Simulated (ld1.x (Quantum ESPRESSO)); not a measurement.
# Pseudopotential generation for ruthenium: TM, LDA (PW92), part 2 of 2

Task: generate the file, and judge it by its errors in other configurations, its logarithmic derivatives, its ghosts and its cutoff.

ld1.x (Quantum ESPRESSO) 7.5; LDA (PW92), scalar-relativistic. Step numbers count through all parts.

## (3) Testing the new file in other configurations

Input file Ru.test.in:

```
 &input
   title='Ru', zed=44., rel=1, dft='PW', iswitch=2,
   config='[Kr] 4d7 5s0.5 5p0'
 /
 &test
   file_pseudo='Ru.UPF', nconf=10,
   configts(1)='4s2 4p6 4d7 5s0.5 5p0',
   configts(2)='4s2 4p6 4d7 5s1 5p0',
   configts(3)='4s2 4p6 4d7 5s0 5p0',
   configts(4)='4s2 4p6 4d6 5s0 5p0',
   configts(5)='4s2 4p6 4d7 5s0 5p1',
   configts(6)='4s2 4p6 4d7.5 5s0.5 5p0',
   configts(7)='4s2 4p6 4d6 5s1 5p1',
   configts(8)='4s2 4p5 4d7 5s1 5p0',
   configts(9)='4s2 4p6 4d7 5s0.5 5p0', lsdts(9)=1,
   configts(10)='4s2 4p6 4d7 5s1 5p0', lsdts(10)=1
 /
```

Launch:

```console
$ ld1.x < Ru.test.in > Ru.test.out
```

Ru.test.out, the pseudopotential blocks:

```text
     ---------------------- Testing the pseudopotential ----------------------

     Ru
     scalar relativistic calculation

     atomic number is 44.00   valence charge is 16.00
     dft =PW   lsd =0 sic =0 latt =0  beta=0.20 tr2=1.0E-14
     mesh =1233 r(mesh) = 101.06970 xmin = -7.00 dx = 0.01250

     n l     nl             e AE (Ry)        e PS (Ry)    De AE-PS (Ry)
     1 0     4S   1( 2.00)       -5.88110       -5.88110       -0.00000
     2 1     4P   1( 6.00)       -3.68376       -3.68376        0.00000
     3 2     4D   1( 7.00)       -0.65833       -0.65834        0.00000
     2 0     5S   1( 0.50)       -0.55691       -0.66196        0.10505  !
     3 1     5P   1( 0.00)       -0.26013       -0.28147        0.02134  !

     eps = 6.5E-15  iter = 23

     Etot =   -9052.335041 Ry,   -4526.167520 Ha, -123163.292610 eV
     Etotps =  -258.705691 Ry,    -129.352846 Ha,   -3519.870241 eV

     Ekin =      64.672337 Ry,      32.336168 Ha,     879.911970 eV
     Encl =    -383.326464 Ry,    -191.663232 Ha,   -5215.422237 eV
     Ehrt =     157.569435 Ry,      78.784718 Ha,    2143.841379 eV
     Ecxc =     -91.103668 Ry,     -45.551834 Ha,   -1239.528547 eV
     (Ecc =     -67.242330 Ry,     -33.621165 Ha,    -914.878504 eV)
     Epseu=      -6.517331 Ry,      -3.258666 Ha,     -88.672807 eV

     ---------------------- End of pseudopotential test ----------------------

     ---------------------- Testing the pseudopotential ----------------------

     Ru
     scalar relativistic calculation

     atomic number is 44.00   valence charge is 16.00
     dft =PW   lsd =0 sic =0 latt =0  beta=0.20 tr2=1.0E-14
     mesh =1233 r(mesh) = 101.06970 xmin = -7.00 dx = 0.01250

     n l     nl             e AE (Ry)        e PS (Ry)    De AE-PS (Ry)
     1 0     4S   1( 2.00)       -5.61832       -5.58658       -0.03173  !
     2 1     4P   1( 6.00)       -3.41983       -3.39070       -0.02914  !
     3 2     4D   1( 7.00)       -0.39694       -0.37273       -0.02421  !
     2 0     5S   1( 1.00)       -0.33153       -0.40608        0.07455  !
     3 1     5P   1( 0.00)       -0.07586       -0.07586        0.00000

     eps = 7.2E-16  iter = 27

     Etot =   -9052.556421 Ry,   -4526.278210 Ha, -123166.304642 eV
     Etotps =  -258.971851 Ry,    -129.485925 Ha,   -3523.491525 eV
     dEtot_ae =      -0.221380 Ry
     dEtot_ps =      -0.266159 Ry,   Delta E=       0.044779 Ry

     Ekin =      64.462064 Ry,      32.231032 Ha,     877.051065 eV
     Encl =    -387.797947 Ry,    -193.898973 Ha,   -5276.259857 eV
     Ehrt =     162.148273 Ry,      81.074137 Ha,    2206.139645 eV
     Ecxc =     -91.342500 Ry,     -45.671250 Ha,   -1242.778020 eV
     (Ecc =     -67.242330 Ry,     -33.621165 Ha,    -914.878504 eV)
     Epseu=      -6.441742 Ry,      -3.220871 Ha,     -87.644358 eV

     ---------------------- End of pseudopotential test ----------------------

     ---------------------- Testing the pseudopotential ----------------------

     Ru
     scalar relativistic calculation

     atomic number is 44.00   valence charge is 16.00
     dft =PW   lsd =0 sic =0 latt =0  beta=0.20 tr2=1.0E-14
     mesh =1233 r(mesh) = 101.06970 xmin = -7.00 dx = 0.01250

     n l     nl             e AE (Ry)        e PS (Ry)    De AE-PS (Ry)
     1 0     4S   1( 2.00)       -6.16714       -6.20394        0.03680  !
     2 1     4P   1( 6.00)       -3.97087       -4.00424        0.03337  !
     3 2     4D   1( 7.00)       -0.94088       -0.96817        0.02729  !
     2 0     5S   1( 0.00)       -0.79536       -0.93655        0.14119  !
     3 1     5P   1( 0.00)       -0.46062       -0.51126        0.05064  !

     eps = 8.2E-15  iter = 23

     Etot =   -9051.997427 Ry,   -4525.998713 Ha, -123158.699137 eV
     Etotps =  -258.306780 Ry,    -129.153390 Ha,   -3514.442778 eV
     dEtot_ae =       0.337614 Ry
     dEtot_ps =       0.398911 Ry,   Delta E=      -0.061297 Ry

     Ekin =      64.857129 Ry,      32.428564 Ha,     882.426189 eV
     Encl =    -378.434546 Ry,    -189.217273 Ha,   -5148.864295 eV
     Ehrt =     152.720589 Ry,      76.360294 Ha,    2077.869461 eV
     Ecxc =     -90.835613 Ry,     -45.417807 Ha,   -1235.881479 eV
     (Ecc =     -67.242330 Ry,     -33.621165 Ha,    -914.878504 eV)
     Epseu=      -6.614338 Ry,      -3.307169 Ha,     -89.992654 eV

     ---------------------- End of pseudopotential test ----------------------

     ---------------------- Testing the pseudopotential ----------------------

     Ru
     scalar relativistic calculation

     atomic number is 44.00   valence charge is 16.00
     dft =PW   lsd =0 sic =0 latt =0  beta=0.20 tr2=1.0E-14
     mesh =1233 r(mesh) = 101.06970 xmin = -7.00 dx = 0.01250

     n l     nl             e AE (Ry)        e PS (Ry)    De AE-PS (Ry)
     1 0     4S   1( 2.00)       -7.10044       -7.13668        0.03623  !
     2 1     4P   1( 6.00)       -4.89201       -4.92681        0.03479  !
     3 2     4D   1( 6.00)       -1.79173       -1.82417        0.03244  !
     2 0     5S   1( 0.00)       -1.42469       -1.62888        0.20419  !
     3 1     5P   1( 0.00)       -0.99957       -1.09324        0.09367  !

     eps = 8.2E-15  iter = 26

     Etot =   -9050.642309 Ry,   -4525.321155 Ha, -123140.261824 eV
     Etotps =  -256.921193 Ry,    -128.460597 Ha,   -3495.590914 eV
     dEtot_ae =       1.692732 Ry
     dEtot_ps =       1.784498 Ry,   Delta E=      -0.091766 Ry

     Ekin =      63.253611 Ry,      31.626806 Ha,     860.609224 eV
     Encl =    -362.969783 Ry,    -181.484891 Ha,   -4938.455479 eV
     Ehrt =     139.515177 Ry,      69.757588 Ha,    1898.200684 eV
     Ecxc =     -90.000501 Ry,     -45.000251 Ha,   -1224.519201 eV
     (Ecc =     -67.242330 Ry,     -33.621165 Ha,    -914.878504 eV)
     Epseu=      -6.719698 Ry,      -3.359849 Ha,     -91.426142 eV

     ---------------------- End of pseudopotential test ----------------------

     ---------------------- Testing the pseudopotential ----------------------

     Ru
     scalar relativistic calculation

     atomic number is 44.00   valence charge is 16.00
     dft =PW   lsd =0 sic =0 latt =0  beta=0.20 tr2=1.0E-14
     mesh =1233 r(mesh) = 101.06970 xmin = -7.00 dx = 0.01250

     n l     nl             e AE (Ry)        e PS (Ry)    De AE-PS (Ry)
     1 0     4S   1( 2.00)       -5.73509       -5.73537        0.00029
     2 1     4P   1( 6.00)       -3.53744       -3.53569       -0.00175
     3 2     4D   1( 7.00)       -0.50942       -0.50465       -0.00477
     2 0     5S   1( 0.00)       -0.41115       -0.50582        0.09467  !
     3 1     5P   1( 1.00)       -0.13843       -0.14571        0.00728  !

     eps = 8.1E-15  iter = 16

     Etot =   -9052.293174 Ry,   -4526.146587 Ha, -123162.722985 eV
     Etotps =  -258.627522 Ry,    -129.313761 Ha,   -3518.806696 eV
     dEtot_ae =       0.041867 Ry
     dEtot_ps =       0.078169 Ry,   Delta E=      -0.036302 Ry

     Ekin =      64.964970 Ry,      32.482485 Ha,     883.893449 eV
     Encl =    -385.772296 Ry,    -192.886148 Ha,   -5248.699481 eV
     Ehrt =     159.945681 Ry,      79.972841 Ha,    2176.171857 eV
     Ecxc =     -91.120997 Ry,     -45.560498 Ha,   -1239.764319 eV
     (Ecc =     -67.242330 Ry,     -33.621165 Ha,    -914.878504 eV)
     Epseu=      -6.644880 Ry,      -3.322440 Ha,     -90.408201 eV

     ---------------------- End of pseudopotential test ----------------------

     ---------------------- Testing the pseudopotential ----------------------

     Ru
     scalar relativistic calculation

     atomic number is 44.00   valence charge is 16.00
     dft =PW   lsd =0 sic =0 latt =0  beta=0.20 tr2=1.0E-14
     mesh =1233 r(mesh) = 101.06970 xmin = -7.00 dx = 0.01250

     n l     nl             e AE (Ry)        e PS (Ry)    De AE-PS (Ry)
     1 0     4S   1( 2.00)       -5.51265       -5.51186       -0.00080
     2 1     4P   1( 6.00)       -3.31833       -3.31639       -0.00194
     3 2     4D   1( 7.50)       -0.31876       -0.31507       -0.00369
     2 0     5S   1( 0.50)       -0.29993       -0.38021        0.08028  !
     3 1     5P   1( 0.00)       -0.05957       -0.06537        0.00580  !

     eps = 9.9E-15  iter = 19

     Etot =   -9052.577281 Ry,   -4526.288640 Ha, -123166.588455 eV
     Etotps =  -258.947088 Ry,    -129.473544 Ha,   -3523.154613 eV
     dEtot_ae =      -0.242240 Ry
     dEtot_ps =      -0.241397 Ry,   Delta E=      -0.000843 Ry

     Ekin =      65.106626 Ry,      32.553313 Ha,     885.820775 eV
     Encl =    -389.392228 Ry,    -194.696114 Ha,   -5297.951159 eV
     Ehrt =     163.232120 Ry,      81.616060 Ha,    2220.886139 eV
     Ecxc =     -91.408527 Ry,     -45.704263 Ha,   -1243.676363 eV
     (Ecc =     -67.242330 Ry,     -33.621165 Ha,    -914.878504 eV)
     Epseu=      -6.485080 Ry,      -3.242540 Ha,     -88.234005 eV

     ---------------------- End of pseudopotential test ----------------------

     ---------------------- Testing the pseudopotential ----------------------

     Ru
     scalar relativistic calculation

     atomic number is 44.00   valence charge is 16.00
     dft =PW   lsd =0 sic =0 latt =0  beta=0.20 tr2=1.0E-14
     mesh =1233 r(mesh) = 101.06970 xmin = -7.00 dx = 0.01250

     n l     nl             e AE (Ry)        e PS (Ry)    De AE-PS (Ry)
     1 0     4S   1( 2.00)       -5.97200       -5.90016       -0.07184  !
     2 1     4P   1( 6.00)       -3.76316       -3.69875       -0.06441  !
     3 2     4D   1( 6.00)       -0.68270       -0.63177       -0.05093  !
     2 0     5S   1( 1.00)       -0.47169       -0.55814        0.08645  !
     3 1     5P   1( 1.00)       -0.16569       -0.16530       -0.00039

     eps = 3.5E-15  iter = 22

     Etot =   -9052.140177 Ry,   -4526.070089 Ha, -123160.641359 eV
     Etotps =  -258.592129 Ry,    -129.296064 Ha,   -3518.325148 eV
     dEtot_ae =       0.194863 Ry
     dEtot_ps =       0.113562 Ry,   Delta E=       0.081301 Ry

     Ekin =      63.418880 Ry,      31.709440 Ha,     862.857816 eV
     Encl =    -382.142393 Ry,    -191.071196 Ha,   -5199.312125 eV
     Ehrt =     157.647633 Ry,      78.823817 Ha,    2144.905321 eV
     Ecxc =     -90.976824 Ry,     -45.488412 Ha,   -1237.802746 eV
     (Ecc =     -67.242330 Ry,     -33.621165 Ha,    -914.878504 eV)
     Epseu=      -6.539425 Ry,      -3.269713 Ha,     -88.973413 eV

     ---------------------- End of pseudopotential test ----------------------

     ---------------------- Testing the pseudopotential ----------------------

     Ru
     scalar relativistic calculation

     atomic number is 44.00   valence charge is 16.00
     dft =PW   lsd =0 sic =0 latt =0  beta=0.20 tr2=1.0E-14
     mesh =1233 r(mesh) = 101.06970 xmin = -7.00 dx = 0.01250

     n l     nl             e AE (Ry)        e PS (Ry)    De AE-PS (Ry)
     1 0     4S   1( 2.00)       -6.55784       -6.51574       -0.04211  !
     2 1     4P   1( 5.00)       -4.33634       -4.29565       -0.04069  !
     3 2     4D   1( 7.00)       -1.21431       -1.18127       -0.03304  !
     2 0     5S   1( 1.00)       -0.90250       -1.03758        0.13509  !
     3 1     5P   1( 0.00)       -0.53625       -0.56827        0.03202  !

     eps = 6.0E-15  iter = 21

     Etot =   -9048.696616 Ry,   -4524.348308 Ha, -123113.789316 eV
     Etotps =  -255.143994 Ry,    -127.571997 Ha,   -3471.410888 eV
     dEtot_ae =       3.638425 Ry
     dEtot_ps =       3.561697 Ry,   Delta E=       0.076728 Ry

     Ekin =      65.576833 Ry,      32.788416 Ha,     892.218259 eV
     Encl =    -372.434709 Ry,    -186.217354 Ha,   -5067.232355 eV
     Ehrt =     148.792566 Ry,      74.396283 Ha,    2024.425997 eV
     Ecxc =     -90.404389 Ry,     -45.202194 Ha,   -1230.014370 eV
     (Ecc =     -67.242330 Ry,     -33.621165 Ha,    -914.878504 eV)
     Epseu=      -6.674296 Ry,      -3.337148 Ha,     -90.808419 eV

     ---------------------- End of pseudopotential test ----------------------

     ---------------------- Testing the pseudopotential ----------------------

     Ru
     scalar relativistic calculation

     atomic number is 44.00   valence charge is 16.00
     dft =PW   lsd =1 sic =0 latt =0  beta=0.20 tr2=1.0E-14
     mesh =1233 r(mesh) = 101.06970 xmin = -7.00 dx = 0.01250

     n l     nl             e AE (Ry)        e PS (Ry)    De AE-PS (Ry)
     1 0     4S   1( 1.00)       -5.92982       -5.92827       -0.00155
     2 1     4P   1( 3.00)       -3.73579       -3.73750        0.00171
     3 2     4D   1( 5.00)       -0.71128       -0.71377        0.00249
     2 0     5S   1( 0.50)       -0.58902       -0.69530        0.10628  !
     3 1     5P   1( 0.00)       -0.27932       -0.30045        0.02114  !
     1 0     4S   2( 1.00)       -5.80107       -5.80131        0.00024
     2 1     4P   2( 3.00)       -3.60029       -3.59740       -0.00289
     3 2     4D   2( 2.00)       -0.57612       -0.57399       -0.00213
     2 0     5S   2( 0.00)       -0.50590       -0.61027        0.10437  !
     3 1     5P   2( 0.00)       -0.22842       -0.25287        0.02445  !

     eps = 2.6E-15  iter = 18

     Etot =   -9052.446157 Ry,   -4526.223079 Ha, -123164.804425 eV
     Etotps =  -258.820684 Ry,    -129.410342 Ha,   -3521.434801 eV
     dEtot_ae =      -0.111116 Ry
     dEtot_ps =      -0.114993 Ry,   Delta E=       0.003877 Ry

     Ekin =      64.739369 Ry,      32.369684 Ha,     880.823983 eV
     Encl =    -383.551533 Ry,    -191.775766 Ha,   -5218.484455 eV
     Ehrt =     157.745269 Ry,      78.872634 Ha,    2146.233718 eV
     Ecxc =     -91.241313 Ry,     -45.620656 Ha,   -1241.401303 eV
     (Ecc =     -67.242330 Ry,     -33.621165 Ha,    -914.878504 eV)
     Epseu=      -6.512476 Ry,      -3.256238 Ha,     -88.606745 eV

     ---------------------- End of pseudopotential test ----------------------

     ---------------------- Testing the pseudopotential ----------------------

     Ru
     scalar relativistic calculation

     atomic number is 44.00   valence charge is 16.00
     dft =PW   lsd =1 sic =0 latt =0  beta=0.20 tr2=1.0E-14
     mesh =1233 r(mesh) = 101.06970 xmin = -7.00 dx = 0.01250

     n l     nl             e AE (Ry)        e PS (Ry)    De AE-PS (Ry)
     1 0     4S   1( 1.00)       -5.66271       -5.63067       -0.03204  !
     2 1     4P   1( 3.00)       -3.46767       -3.44156       -0.02611  !
     3 2     4D   1( 5.00)       -0.44750       -0.42716       -0.02034  !
     2 0     5S   1( 1.00)       -0.36507       -0.44173        0.07666  !
     3 1     5P   1( 0.00)       -0.09339       -0.09358        0.00019
     1 0     4S   2( 1.00)       -5.53410       -5.50282       -0.03127  !
     2 1     4P   2( 3.00)       -3.33182       -3.30014       -0.03168  !
     3 2     4D   2( 2.00)       -0.30754       -0.28192       -0.02562  !
     2 0     5S   2( 0.00)       -0.27075       -0.34541        0.07466  !
     3 1     5P   2( 0.00)       -0.04283       -0.04716        0.00433

     eps = 8.3E-15  iter = 21

     Etot =   -9052.684090 Ry,   -4526.342045 Ha, -123168.041673 eV
     Etotps =  -259.104196 Ry,    -129.552098 Ha,   -3525.292178 eV
     dEtot_ae =      -0.349050 Ry
     dEtot_ps =      -0.398505 Ry,   Delta E=       0.049455 Ry

     Ekin =      64.521713 Ry,      32.260857 Ha,     877.862628 eV
     Encl =    -388.068045 Ry,    -194.034023 Ha,   -5279.934732 eV
     Ehrt =     162.377683 Ry,      81.188841 Ha,    2209.260924 eV
     Ecxc =     -91.502729 Ry,     -45.751364 Ha,   -1244.958050 eV
     (Ecc =     -67.242330 Ry,     -33.621165 Ha,    -914.878504 eV)
     Epseu=      -6.432818 Ry,      -3.216409 Ha,     -87.522947 eV

     ---------------------- End of pseudopotential test ----------------------
```

The tests as a table, with energies relative to 4s2 4p6 4d7 5s0.5 5p0. Spin-polarised rows fill open shells by Hund's rule and count from the unpolarised reference.

```csv
valence configuration,charge,ΔE all-electron (eV),error AE − PS (meV)
4s2 4p6 4d7 5s1 5p0,0,-3.012,+609
4s2 4p6 4d7 5s0 5p0,+1,4.593,-834
4s2 4p6 4d6 5s0 5p0,+2,23.031,-1249
4s2 4p6 4d7 5s0 5p1,0,0.570,-494
4s2 4p6 4d7.5 5s0.5 5p0,0,-3.296,-11
4s2 4p6 4d6 5s1 5p1,0,2.651,+1106
4s2 4p5 4d7 5s1 5p0,+1,49.503,+1044
4s2 4p6 4d7 5s0.5 5p0 (spin-polarised),+0.5,-1.512,+53
4s2 4p6 4d7 5s1 5p0 (spin-polarised),0,-4.749,+673
```

## (4) Scattering by logarithmic derivatives

Taken from the files of the generation run. The phase is arctan(r·u′/u) with u = r·R, unwrapped, with energies in Ry. A pole is an energy at which the radial function vanishes at the test radius. The pseudo phase is shifted by a multiple of π to meet the all-electron one at the reference energy. Levels narrower than the energy grid can be missing from the poles. The last column is the largest difference on the grid between −1 and +1 Ry.

```tsv
channel	radius (bohr)	reference (Ry)	poles AE	poles PS	window around the reference with phases within 0.05 rad (Ry)	largest difference near zero (rad)
s	2.14	-5.88	-5.75	-5.75, 2.82	below -1.9	0.917
p	2.14	-3.68	-3.41	-3.41, 4.67	below -0.6	0.495
d	2.14	-0.66	0.27	0.23	below 1.7	0.020
```

Phases (rad) along the scan:

| E (Ry) | s AE | s PS | p AE | p PS |
| --- | --- | --- | --- | --- |
| -8.00 | 1.368 | 1.367 | 1.383 | 1.383 |
| -7.52 | 1.353 | 1.352 | 1.375 | 1.374 |
| -7.04 | 1.330 | 1.329 | 1.365 | 1.364 |
| -6.56 | 1.278 | 1.275 | 1.352 | 1.351 |
| -6.08 | 0.771 | 0.763 | 1.336 | 1.335 |
| -5.60 | -1.652 | -1.653 | 1.314 | 1.312 |
| -5.12 | -1.737 | -1.740 | 1.279 | 1.276 |
| -4.64 | -1.773 | -1.776 | 1.209 | 1.205 |
| -4.16 | -1.800 | -1.805 | 0.938 | 0.930 |
| -3.68 | -1.826 | -1.834 | -1.297 | -1.297 |
| -3.20 | -1.855 | -1.867 | -1.646 | -1.649 |
| -2.72 | -1.889 | -1.909 | -1.731 | -1.736 |
| -2.24 | -1.934 | -1.967 | -1.781 | -1.790 |
| -1.76 | -1.995 | -2.054 | -1.824 | -1.837 |
| -1.28 | -2.084 | -2.203 | -1.868 | -1.890 |
| -0.80 | -2.227 | -2.499 | -1.921 | -1.958 |
| -0.32 | -2.483 | -3.128 | -1.992 | -2.060 |
| 0.16 | -2.958 | -3.875 | -2.095 | -2.234 |
| 0.64 | -3.595 | -4.270 | -2.263 | -2.585 |
| 1.12 | -4.047 | -4.460 | -2.569 | -3.273 |
| 1.60 | -4.289 | -4.567 | -3.114 | -3.945 |
| 2.08 | -4.427 | -4.637 | -3.728 | -4.282 |
| 2.56 | -4.513 | -4.689 | -4.112 | -4.450 |
| 3.04 | -4.573 | -4.731 | -4.318 | -4.548 |
| 3.52 | -4.617 | -4.769 | -4.438 | -4.613 |
| 4.00 | -4.652 | -4.805 | -4.516 | -4.661 |
| 4.48 | -4.680 | -4.844 | -4.571 | -4.699 |
| 4.96 | -4.704 | -4.889 | -4.612 | -4.732 |

## (5) Cutoff and ghost test in a Bessel basis

This step uses the generator's waves and projectors in a separate script. Basis: spherical Bessel functions vanishing at 20 bohr, q² up to the cutoff; potential fixed at the reference.

All-electron valence levels (Ry): 4p -3.6838, 5p -0.2601, 4d -0.6583, 4s -5.8811, 5s -0.5569. The lowest levels of each channel (Ry) by cutoff; the last column sums, over occupied levels, occupation times the distance from the level at 400 Ry. A positive value at high cutoff is not a bound level.

| cutoff (Ry) | p #1 | p #2 | d #1 | s #1 | s #2 | f #1 | Σ f·Δε (mRy) |
| --- | --- | --- | --- | --- | --- | --- | --- |
| 8 | -2.6925 | -0.1916 | -0.1767 | -5.7426 | -0.5793 | 0.0341 | 9637.0 |
| 12 | -3.2919 | -0.2278 | -0.3207 | -5.7926 | -0.6391 | 0.0341 | 4903.3 |
| 18 | -3.6073 | -0.2586 | -0.4988 | -5.8116 | -0.6560 | 0.0341 | 1717.6 |
| 25 | -3.6771 | -0.2751 | -0.5882 | -5.8502 | -0.6564 | 0.0341 | 595.7 |
| 35 | -3.6830 | -0.2808 | -0.6462 | -5.8763 | -0.6594 | 0.0341 | 100.4 |
| 40 | -3.6830 | -0.2810 | -0.6550 | -5.8773 | -0.6608 | 0.0341 | 36.0 |
| 50 | -3.6835 | -0.2811 | -0.6582 | -5.8781 | -0.6616 | 0.0341 | 9.0 |
| 60 | -3.6837 | -0.2812 | -0.6583 | -5.8798 | -0.6616 | 0.0341 | 3.6 |
| 80 | -3.6838 | -0.2814 | -0.6583 | -5.8810 | -0.6618 | 0.0341 | 0.5 |
| 100 | -3.6838 | -0.2815 | -0.6583 | -5.8810 | -0.6620 | 0.0341 | 0.1 |
| 400 | -3.6838 | -0.2815 | -0.6583 | -5.8811 | -0.6620 | 0.0341 | 0.0 |

The sum stays within 10 mRy from 50 Ry and within 1 mRy from 80 Ry. The sum leaves out empty levels, which can need more. Ghost test: no level below the all-electron spectrum of its channel (p, d, s, f tested).

## (6) Outcome

What follows sums up all 2 parts.

| quantity | value |
| --- | --- |
| cutoffs for 10 and 1 mRy, occupied levels | 50 Ry and 80 Ry |
| bound ghosts | none found |
| largest miss of a reference level | 1429 meV (5s) |
| largest test error (AE − PS), unpolarised tests | -1249 meV, for 4s2 4p6 4d6 5s0 5p0 |
| largest phase difference near zero energy, channels read | 0.917 rad |

In words: Already in the reference configuration the 5s level is off by 1429 meV; it has no partial wave or projector of its own. The worst unpolarised test, 4s2 4p6 4d6 5s0 5p0, is off by 1249 meV on 23.0 eV; by total energies transferability rates as poor. It counts as of middling hardness, with 50 Ry needed at the looser tolerance. The slowest occupied level is 4s: taken alone it needs 70 Ry to come within 1 mRy, against 50 Ry for 4d. The Bessel-basis test finds no level below the valence levels. Near zero energy the largest phase difference among the channels read is 0.92 rad, in the s channel. These are tests on the free atom; a crystal test is still owed.

Cost: the run behind this took 1.7 s of wall time on one thread of Arm Neoverse V2. The machine was shared with other jobs, which can slow a run.
